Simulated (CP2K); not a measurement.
# GaH2ClO (SMILES [OH][GaH][Cl]): PBE0/TZV2P-MOLOPT-PBE0-GTH (core potential)

Aim: the vertical singlet–triplet gap of GaH2ClO at PBE0/TZV2P-MOLOPT-PBE0-GTH (core potential), from 2 runs. 

The results are computed with CP2K 2026.2.

5 further runs of the same task are left out: 4 that didn't finish, 1 set aside as unsound or not needed.

## Step 1: The molecule

The species is GaH2ClO (5 atoms), meant as a singlet with charge 0. As SMILES, `[OH][GaH][Cl]`. The shape is that of a PBE0-D4/def2-TZVP optimisation. This is one conformer, not always the lowest.

Bond lengths: O1–Ga2 1.772 Å, Ga2–Cl3 2.145 Å, O1–H4 0.960 Å, Ga2–H5 1.541 Å. Angles: O1–Ga2–Cl3 115.0°, O1–Ga2–H5 122.5°, Cl3–Ga2–H5 122.5°, Ga2–O1–H4 113.5°.

## Step 2: The energy at PBE0/TZV2P-MOLOPT-PBE0-GTH (core potential)

The input, molecule.xyz:

```xyz
5

O     -1.152400     0.516000    -0.496900
Ga     0.470000     0.208100     0.146200
Cl     0.927500    -1.856600     0.504600
H     -1.672300    -0.281800    -0.622300
H      1.477200     1.340600     0.426900
```

The input, job.inp:

```
&FORCE_EVAL
 METHOD QUICKSTEP
 &DFT
  BASIS_SET_FILE_NAME BASIS_MOLOPT_UZH
  BASIS_SET_FILE_NAME BASIS_ADMM_UZH
  POTENTIAL_FILE_NAME POTENTIAL_UZH
  CHARGE 0
  MULTIPLICITY 1
  &QS
   METHOD GPW
   EPS_DEFAULT 1.0E-10
  &END QS
  &MGRID
   CUTOFF 400
   REL_CUTOFF 50
   NGRIDS 4
  &END MGRID
  &POISSON
   PERIODIC NONE
   POISSON_SOLVER MULTIPOLE
  &END POISSON
  # self-consistent field
  &SCF
   SCF_GUESS ATOMIC
   EPS_SCF 1.0E-06
   MAX_SCF 150
   ADDED_MOS 3
   &DIAGONALIZATION
    ALGORITHM STANDARD
   &END DIAGONALIZATION
   &MIXING
    METHOD DIRECT_P_MIXING
    ALPHA 0.4
   &END MIXING
  &END SCF
  &XC
   &XC_FUNCTIONAL
    &PBE
     SCALE_X 0.75
     SCALE_C 1.0
    &END PBE
   &END XC_FUNCTIONAL
   &HF
    FRACTION 0.25
    &SCREENING
     EPS_SCHWARZ 1.0E-09
     SCREEN_ON_INITIAL_P F
    &END SCREENING
    &INTERACTION_POTENTIAL
     POTENTIAL_TYPE COULOMB
    &END INTERACTION_POTENTIAL
    &MEMORY
     MAX_MEMORY 1050
    &END MEMORY
   &END HF
  &END XC
  &AUXILIARY_DENSITY_MATRIX_METHOD
   ADMM_TYPE ADMMS
   EXCH_CORRECTION_FUNC PBEX
  &END AUXILIARY_DENSITY_MATRIX_METHOD
  &PRINT
   &MOMENTS
    PERIODIC F
    REFERENCE COM
    MAX_MOMENT 1
   &END MOMENTS
   &MO ON
    ENERGIES T
    OCCUPATION_NUMBERS T
    NDIGITS 6
    &EACH
     QS_SCF 0
    &END EACH
    ADD_LAST NUMERIC
   &END MO
   &HIRSHFELD OFF
   &END HIRSHFELD
  &END PRINT
 &END DFT
 &SUBSYS
  &CELL
   ABC [angstrom] 10.1 10.2 8.1
   PERIODIC NONE
  &END CELL
  &TOPOLOGY
   COORD_FILE_NAME molecule.xyz
   COORD_FILE_FORMAT XYZ
   &CENTER_COORDINATES
   &END CENTER_COORDINATES
  &END TOPOLOGY
  &KIND O
   BASIS_SET ORB TZV2P-MOLOPT-PBE0-GTH-q6
   BASIS_SET AUX_FIT admm-tzp-q6
   POTENTIAL GTH-PBE0-q6
  &END KIND
  &KIND Ga
   BASIS_SET ORB TZV2P-MOLOPT-PBE0-GTH-q13
   BASIS_SET AUX_FIT admm-tzp-q13
   POTENTIAL GTH-PBE0-q13
  &END KIND
  &KIND Cl
   BASIS_SET ORB TZV2P-MOLOPT-PBE0-GTH-q7
   BASIS_SET AUX_FIT admm-tzp-q7
   POTENTIAL GTH-PBE0-q7
  &END KIND
  &KIND H
   BASIS_SET ORB TZV2P-MOLOPT-PBE0-GTH-q1
   BASIS_SET AUX_FIT admm-tzp-q1
   POTENTIAL GTH-PBE0-q1
  &END KIND
 &END SUBSYS
&END FORCE_EVAL

&GLOBAL
 PROJECT_NAME job
 RUN_TYPE ENERGY
 PRINT_LEVEL MEDIUM
&END GLOBAL
```

Started as:

```bash
$ OMP_NUM_THREADS=1 cp2k.psmp -i job.inp > job.out 2>&1
```

Log (excerpt; [...] marks lines left out):

```text
CP2K| version string:                                       CP2K version 2026.2
[...]
 GLOBAL| Method name                                                        CP2K
[...]
 GLOBAL| Run type                                                         ENERGY
[...]
 DFT| Spin restricted Kohn-Sham (RKS) calculation                            RKS
 DFT| Multiplicity                                                             1
[...]
 DFT| Charge                                                                   0
[...]
 FUNCTIONAL| PBE:
 QS| Method:                                                                 GPW
[...]
 QS| Density cutoff [a.u.]:                                                200.0
[...]
 QS| Relative density cutoff [a.u.]:                                        25.0
[...]
                             - Atoms:                                          5
[...]
                             - Spherical basis functions:                    127
[...]
 Number of electrons:                                                         28
[...]
     1 P_Mix/Diag. 0.40E+00    4.2     2.35971682      -102.6274175077 -1.03E+02
[...]
    18 DIIS/Diag.  0.30E-06    2.1     0.00000023      -107.5672348918 -6.34E-12
  *** SCF run converged in    18 steps ***
[...]
  Overlap energy of the core charge distribution:               0.00000022054443
  Self energy of the core charge distribution:               -175.01603907397032
  Core Hamiltonian energy:                                     49.00035223344952
  Hartree energy:                                              35.36236747567866
  Exchange-correlation energy:                                -13.32694188357846
  Hartree-Fock Exchange energy:                                -3.58697386397277
  Total energy:                                              -107.56723489184894
[...]
                     Mulliken Population Analysis
 #  Atom  Element  Kind  Atomic population                           Net charge
       1     O        1          6.474227                             -0.474227
       2     Ga       2         12.249126                              0.750874
       3     Cl       3          7.403068                             -0.403068
       4     H        4          0.866809                              0.133191
       5     H        4          1.006770                             -0.006770
 # Total charge                             28.000000                 -0.000000
[...]
  Dipole moment [Debye]
    X=  0.7927699E-01 Y=  0.5860443E+00 Z= -0.1773744E-01  Total=      0.5916480
 ENERGY| Total FORCE_EVAL ( QS ) energy [hartree]           -107.567234891848940
[...]
```

It took 42 s on 1 thread of Arm Neoverse V1, shared host; peak memory 0.81 GiB.

## Step 3: The triplet

The input, mol.inp:

```
&FORCE_EVAL
   METHOD QUICKSTEP
   &DFT
      BASIS_SET_FILE_NAME BASIS_MOLOPT_UZH
      BASIS_SET_FILE_NAME BASIS_ADMM_UZH
      POTENTIAL_FILE_NAME POTENTIAL_UZH
      MULTIPLICITY 3
      UKS T
      # Quickstep
      &QS
         METHOD GPW
         EPS_DEFAULT 1.0E-10
      &END QS
      &MGRID
         CUTOFF 400
         REL_CUTOFF 50
         NGRIDS 4
      &END MGRID
      &POISSON
         PERIODIC NONE
         POISSON_SOLVER MULTIPOLE
      &END POISSON
      # SCF settings
      &SCF
         SCF_GUESS ATOMIC
         EPS_SCF 1.0E-05
         MAX_SCF 40
         &OT
            MINIMIZER CG
            PRECONDITIONER FULL_ALL
         &END OT
         &OUTER_SCF
            EPS_SCF 1.0E-05
            MAX_SCF 5
         &END OUTER_SCF
      &END SCF
      # functional
      &XC
         &XC_FUNCTIONAL
            &PBE
               SCALE_X 0.75
               SCALE_C 1.0
            &END PBE
         &END XC_FUNCTIONAL
         # exact exchange
         &HF
            FRACTION 0.25
            &SCREENING
               EPS_SCHWARZ 1.0E-09
            &END SCREENING
            &MEMORY
               MAX_MEMORY 1050
            &END MEMORY
         &END HF
      &END XC
      &AUXILIARY_DENSITY_MATRIX_METHOD
         ADMM_TYPE ADMMS
         EXCH_CORRECTION_FUNC PBEX
      &END AUXILIARY_DENSITY_MATRIX_METHOD
      &PRINT
         &MOMENTS
            PERIODIC F
            REFERENCE COM
            MAX_MOMENT 1
         &END MOMENTS
         &MO_CUBES
            NLUMO 2
            NHOMO -1
            WRITE_CUBE F
         &END MO_CUBES
         &HIRSHFELD OFF
         &END HIRSHFELD
      &END PRINT
   &END DFT
   &SUBSYS
      # box in angstrom
      &CELL
         ABC 10.1 10.2 8.1
         PERIODIC NONE
      &END CELL
      &COORD
         SCALED T
         O    0.39555941   0.57588235   0.44591975
         Ga   0.55619307   0.54569608   0.52531481
         Cl   0.60149010   0.34327451   0.56956173
         H    0.34408416   0.49766667   0.43043827
         H    0.65591584   0.65672549   0.55996914
      &END COORD
      &KIND O
         BASIS_SET ORB TZV2P-MOLOPT-PBE0-GTH-q6
         BASIS_SET AUX_FIT admm-tzp-q6
         POTENTIAL GTH-PBE0-q6
      &END KIND
      &KIND Ga
         BASIS_SET ORB TZV2P-MOLOPT-PBE0-GTH-q13
         BASIS_SET AUX_FIT admm-tzp-q13
         POTENTIAL GTH-PBE0-q13
      &END KIND
      &KIND Cl
         BASIS_SET ORB TZV2P-MOLOPT-PBE0-GTH-q7
         BASIS_SET AUX_FIT admm-tzp-q7
         POTENTIAL GTH-PBE0-q7
      &END KIND
      &KIND H
         BASIS_SET ORB TZV2P-MOLOPT-PBE0-GTH-q1
         BASIS_SET AUX_FIT admm-tzp-q1
         POTENTIAL GTH-PBE0-q1
      &END KIND
   &END SUBSYS
&END FORCE_EVAL

&GLOBAL
   PROJECT mol
   RUN_TYPE ENERGY
   PRINT_LEVEL MEDIUM
&END GLOBAL
```

Started as:

```bash
$ OMP_NUM_THREADS=1 cp2k.psmp -i mol.inp -o mol.out
```

Log (excerpt; [...] marks lines left out):

```text
CP2K| version string:                                       CP2K version 2026.2
[...]
 GLOBAL| Method name                                                        CP2K
[...]
 GLOBAL| Run type                                                         ENERGY
[...]
 DFT| Spin unrestricted (spin-polarized) Kohn-Sham calculation               UKS
 DFT| Multiplicity                                                             3
[...]
 DFT| Charge                                                                   0
[...]
 FUNCTIONAL| PBE:
 QS| Method:                                                                 GPW
[...]
 QS| Density cutoff [a.u.]:                                                200.0
[...]
 QS| Relative density cutoff [a.u.]:                                        25.0
[...]
                             - Atoms:                                          5
[...]
                             - Spherical basis functions:                    127
[...]
 Number of electrons:                                                         15
[...]
     1 OT CG       0.15E+00    7.6     0.12529502      -103.2190666375 -1.03E+02
[...]
    19 OT CG       0.47E+00    5.5     0.00000989      -107.3417589011 -1.94E-07
  *** SCF run converged in    19 steps ***
[...]
  Overlap energy of the core charge distribution:               0.00000022054455
  Self energy of the core charge distribution:               -175.01603907397032
  Core Hamiltonian energy:                                     48.99431798838015
  Hartree energy:                                              35.48370140051394
  Exchange-correlation energy:                                -13.25305032011673
  Hartree-Fock Exchange energy:                                -3.55068911643743
  Total energy:                                              -107.34175890108583
[...]
  Dipole moment [Debye]
    X= -0.1598135E+01 Y= -0.1270094E+01 Z= -0.9113280E+00  Total=      2.2355520
[...]
 WARNING : did not converge in ot_eigensolver
 number of iterations          299  exceeded maximum
 current gradient / target gradient   5.5488472296228494E-004  /    1.0000000000000001E-005
[...]
 WARNING : did not converge in ot_eigensolver
 number of iterations          299  exceeded maximum
 current gradient / target gradient   9.7461168878750935E-004  /    1.0000000000000001E-005
[...]
 HOMO - LUMO gap [eV] :    1.587161
 ENERGY| Total FORCE_EVAL ( QS ) energy [hartree]           -107.341758901085825
[...]
```

It took 9.3 min on 1 thread of Arm Neoverse V1, shared host; peak memory 1.1 GiB.

## Step 4: Summary of results

At PBE0/TZV2P-MOLOPT-PBE0-GTH (core potential):

```
                                        quantity          value
                           singlet: total energy  -107.56723 Eh
                          singlet: dipole moment         0.59 D
                            singlet: HOMO energy       -8.92 eV
                            singlet: LUMO energy       -1.15 eV
                          singlet: HOMO–LUMO gap        7.77 eV
                           triplet: total energy  -107.34176 Eh
                          triplet: dipole moment         2.24 D
     triplet: HOMO energy (highest over α and β)       -3.12 eV
                                   triplet: ⟨S²⟩          2.008
vertical energy of the triplet above the singlet       6.136 eV
```

In words: At this shape the triplet lies 6.14 eV (592 kJ/mol) above the singlet.
